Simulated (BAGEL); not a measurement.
**triplet CH6BNO: levels of theory compared**

Aim: a comparison of 4 runs (UHF/STO-3G, ROHF/6-31G*, ROHF/cc-pVDZ, UHF/cc-pVDZ) of triplet CH6BNO. 

The calculation is run with BAGEL 1.2.2.

1 further run of the same task is left out (set aside as unsound or not needed).

## Step 1: The system as given

CH6BNO has 10 atoms, charge 0, and is taken as a triplet. As SMILES of the parent species, `NCBO`. The coordinates come from a PBE0-D4/def2-TZVP relaxation. This is one conformer, not always the lowest. That shape belongs to the parent species and isn't relaxed for this state.

Bond lengths: N1–C2 1.481 Å, C2–B3 1.567 Å, B3–O4 1.357 Å, N1–H5 1.013 Å, N1–H6 1.014 Å, C2–H7 1.093 Å, C2–H8 1.093 Å, B3–H9 1.208 Å, O4–H10 0.960 Å. Some angles: N1–C2–B3 107.1°, C2–B3–O4 119.4°, N1–C2–H7 108.1°, N1–C2–H8 107.9°, B3–C2–H7 113.1°, B3–C2–H8 113.6°, C2–N1–H5 110.4°, C2–N1–H6 110.6°, C2–B3–H9 120.9°, O4–B3–H9 119.4°.

## Step 2: The energy at UHF/STO-3G (density fitting with qzvpp-jkfit) (run 1)

The input, hf.json:

```json
{ "bagel" : [

{
  "title" : "molecule",
  "basis" : "sto-3g",
  "df_basis" : "qzvpp-jkfit",
  "angstrom" : true,
  "geometry" : [
    { "atom" : "N", "xyz" : [   -1.414000,   -0.250000,   -0.623800 ] },
    { "atom" : "C", "xyz" : [   -0.269700,   -0.840100,    0.108200 ] },
    { "atom" : "B", "xyz" : [    0.693000,    0.337600,    0.484300 ] },
    { "atom" : "O", "xyz" : [    1.835400,    0.517600,   -0.226100 ] },
    { "atom" : "H", "xyz" : [   -1.090500,    0.234300,   -1.453200 ] },
    { "atom" : "H", "xyz" : [   -1.888600,    0.437000,   -0.048900 ] },
    { "atom" : "H", "xyz" : [    0.199100,   -1.587200,   -0.538100 ] },
    { "atom" : "H", "xyz" : [   -0.666000,   -1.375000,    0.975500 ] },
    { "atom" : "H", "xyz" : [    0.378300,    1.154100,    1.316700 ] },
    { "atom" : "H", "xyz" : [    2.306200,    1.320700,    0.008300 ] }
  ]
},
{ "title" : "uhf", "nopen" : 2 },
{ "title" : "print", "file" : "orbitals.molden", "orbitals" : true }

]}
```

The run is started by

```bash
BAGEL_NUM_THREADS=1 BAGEL hf.json > hf.out
```

Log:

```text
* using 1 threads per process

  ===============================================================
  ===============================================================

  *** Geometry ***

  { "atom" : "N", "xyz" : [     -2.672073,     -0.472432,     -1.178811 ] },
  { "atom" : "C", "xyz" : [     -0.509659,     -1.587559,      0.204468 ] },
  { "atom" : "B", "xyz" : [      1.309580,      0.637972,      0.915194 ] },
[... 6 lines of this table left out ...]
  { "atom" : "H", "xyz" : [      4.358086,      2.495761,      0.015685 ] },

  Number of auxiliary basis functions:      412

  Since a DF basis is specified, we compute 2- and 3-index integrals:
    o Being stored without compression. Storage requirement is 0.002 GB

  Number of basis functions:       26
  Number of electrons      :       32

    * METHOD: MOLECULE                             0.11

  *** Open-shell HF ***

  === Nuclear Repulsion ===
   113.7116523816

      * DIIS with orbital gradients will be used.

  === UHF iteration (sto-3g) ===
      0       -192.55273993          0.03327044           0.02
      1       -192.62330933          0.00825232           0.02
      2       -192.63014044          0.00339592           0.02
[... 15 lines of this table left out ...]
     18       -192.63485453          0.00000001           0.01
    * SCF iteration converged.

    * S^2 (UHF) is 2.0178

    * Permanent dipole moment:
           (    2.203436,     0.222301,     0.959220) a.u.

    * METHOD: UHF                                  0.39

    * METHOD: PRINT                                0.00

  ===============================================================
```

It took 0.66 s on 1 thread of Intel Xeon 6975P-C (Granite Rapids), shared host.

## Step 3: The energy at ROHF/6-31G(d) (density fitting with qzvpp-jkfit, spherical functions) (run 2)

The input, job.json:

```json
{ "bagel": [

{
  "title": "molecule",
  "basis": "6-31gs.json",
  "df_basis": "qzvpp-jkfit",
  "angstrom": true,
  "geometry": [
    { "atom": "N", "xyz": [      -1.414000,      -0.250000,      -0.623800 ] },
    { "atom": "C", "xyz": [      -0.269700,      -0.840100,       0.108200 ] },
    { "atom": "B", "xyz": [       0.693000,       0.337600,       0.484300 ] },
    { "atom": "O", "xyz": [       1.835400,       0.517600,      -0.226100 ] },
    { "atom": "H", "xyz": [      -1.090500,       0.234300,      -1.453200 ] },
    { "atom": "H", "xyz": [      -1.888600,       0.437000,      -0.048900 ] },
    { "atom": "H", "xyz": [       0.199100,      -1.587200,      -0.538100 ] },
    { "atom": "H", "xyz": [      -0.666000,      -1.375000,       0.975500 ] },
    { "atom": "H", "xyz": [       0.378300,       1.154100,       1.316700 ] },
    { "atom": "H", "xyz": [       2.306200,       1.320700,       0.008300 ] }
  ]
},

{
  "title": "rohf",
  "nopen": 2
},

{
  "title": "print",
  "file": "orbitals.molden",
  "orbitals": true
}

]}
```

The basis set 6-31G* is read from a file made from the Basis Set Exchange's data (not shown).

The run is started by

```bash
BAGEL_NUM_THREADS=1 BAGEL job.json > job.out
```

Log:

```text
* using 1 threads per process

  ===============================================================
  ===============================================================

  *** Geometry ***

  { "atom" : "N", "xyz" : [     -2.672073,     -0.472432,     -1.178811 ] },
  { "atom" : "C", "xyz" : [     -0.509659,     -1.587559,      0.204468 ] },
  { "atom" : "B", "xyz" : [      1.309580,      0.637972,      0.915194 ] },
[... 6 lines of this table left out ...]
  { "atom" : "H", "xyz" : [      4.358086,      2.495761,      0.015685 ] },

  Number of auxiliary basis functions:      412

  Since a DF basis is specified, we compute 2- and 3-index integrals:
    o Being stored without compression. Storage requirement is 0.015 GB

  Number of basis functions:       68
  Number of electrons      :       32

    * METHOD: MOLECULE                             0.18

  *** Open-shell HF ***

  === Nuclear Repulsion ===
   113.7116523816

      * DIIS with orbital gradients will be used.

  === ROHF iteration (6-31gs.json) ===
      0       -194.92265147          0.05014078           0.07
      1       -195.08816210          0.02979059           0.08
      2       -195.13579800          0.01838319           0.07
[... 23 lines of this table left out ...]
     26       -195.17681376          0.00000001           0.06
    * SCF iteration converged.

    * S^2 (ROHF) is 2.0000

    * Permanent dipole moment:
           (    1.867542,     0.057394,     0.819463) a.u.

    * METHOD: ROHF                                 1.79

    * METHOD: PRINT                                0.01

  ===============================================================
```

Wall time 2.2 s (1 thread of Intel Xeon 6975P-C (Granite Rapids), shared host).

Run 3 isn't shown in full; the table further down has it.

## Step 4: The energy at UHF/cc-pVDZ (density fitting with qzvpp-jkfit) (run 4)

The input, input.json:

```json
{ "bagel": [

{
  "title": "molecule",
  "basis": "cc-pvdz.json",
  "df_basis": "qzvpp-jkfit",
  "angstrom": true,
  "geometry": [
    { "atom": "N", "xyz": [   -1.414000,   -0.250000,   -0.623800 ] },
    { "atom": "C", "xyz": [   -0.269700,   -0.840100,    0.108200 ] },
    { "atom": "B", "xyz": [    0.693000,    0.337600,    0.484300 ] },
    { "atom": "O", "xyz": [    1.835400,    0.517600,   -0.226100 ] },
    { "atom": "H", "xyz": [   -1.090500,    0.234300,   -1.453200 ] },
    { "atom": "H", "xyz": [   -1.888600,    0.437000,   -0.048900 ] },
    { "atom": "H", "xyz": [    0.199100,   -1.587200,   -0.538100 ] },
    { "atom": "H", "xyz": [   -0.666000,   -1.375000,    0.975500 ] },
    { "atom": "H", "xyz": [    0.378300,    1.154100,    1.316700 ] },
    { "atom": "H", "xyz": [    2.306200,    1.320700,    0.008300 ] }
  ]
},
{
  "title": "uhf",
  "nopen": 2
},
{
  "title": "print",
  "file": "orbitals.molden",
  "orbitals": true
}

]}
```

The basis set cc-pVDZ is read from a file made from the Basis Set Exchange's data (not shown).

The run is started by

```bash
BAGEL_NUM_THREADS=1 BAGEL input.json > input.out
```

Log:

```text
* using 1 threads per process

  ===============================================================
  ===============================================================

  *** Geometry ***

  { "atom" : "N", "xyz" : [     -2.672073,     -0.472432,     -1.178811 ] },
  { "atom" : "C", "xyz" : [     -0.509659,     -1.587559,      0.204468 ] },
  { "atom" : "B", "xyz" : [      1.309580,      0.637972,      0.915194 ] },
[... 6 lines of this table left out ...]
  { "atom" : "H", "xyz" : [      4.358086,      2.495761,      0.015685 ] },

  Number of auxiliary basis functions:      412

  Since a DF basis is specified, we compute 2- and 3-index integrals:
    o Being stored without compression. Storage requirement is 0.024 GB

  Number of basis functions:       86
  Number of electrons      :       32

    * METHOD: MOLECULE                             0.23

  *** Open-shell HF ***

  === Nuclear Repulsion ===
   113.7116523816

      * DIIS with orbital gradients will be used.

  === UHF iteration (cc-pvdz.json) ===
      0       -194.91618683          0.03588931           0.09
      1       -195.11536082          0.02350079           0.09
      2       -195.17402949          0.01297840           0.10
[... 24 lines of this table left out ...]
     27       -195.21886637          0.00000001           0.10
    * SCF iteration converged.

    * S^2 (UHF) is 2.0222

    * Permanent dipole moment:
           (    1.757162,     0.164266,     0.818130) a.u.

    * METHOD: UHF                                  2.78

    * METHOD: PRINT                                0.01

  ===============================================================
```

Wall time 3.3 s (1 thread of Intel Xeon 6975P-C (Granite Rapids), shared host); peak memory 0.1 GiB.

## Step 5: All runs side by side

```csv
run,level,energy (Eh),dipole moment (D),⟨S²⟩,wall time
1,UHF/STO-3G (density fitting with qzvpp-jkfit),-192.634855,6.13,2.018,0.66 s
2,"ROHF/6-31G* (density fitting with qzvpp-jkfit, spherical functions)",-195.176814,5.19,2.000,2.2 s
3,ROHF/cc-pVDZ (density fitting with qzvpp-jkfit),-195.210500,4.80,2.000,3.3 s
4,UHF/cc-pVDZ (density fitting with qzvpp-jkfit),-195.218866,4.94,2.022,3.3 s
```

## Step 6: Outcome

| quantity | value |
| --- | --- |
| run 4: total energy | -195.21887 Eh |
| run 4: dipole moment | 4.94 D |
| run 4: ⟨S²⟩ | 2.022 |

In words: The dipole moment (its size) runs from 4.80 D (ROHF/cc-pVDZ) to 6.13 D (UHF/STO-3G). The two ends differ in method and basis. In run 1 the basis is minimal, so the values are rough. All runs together took 9.4 s, the longest 3.3 s.
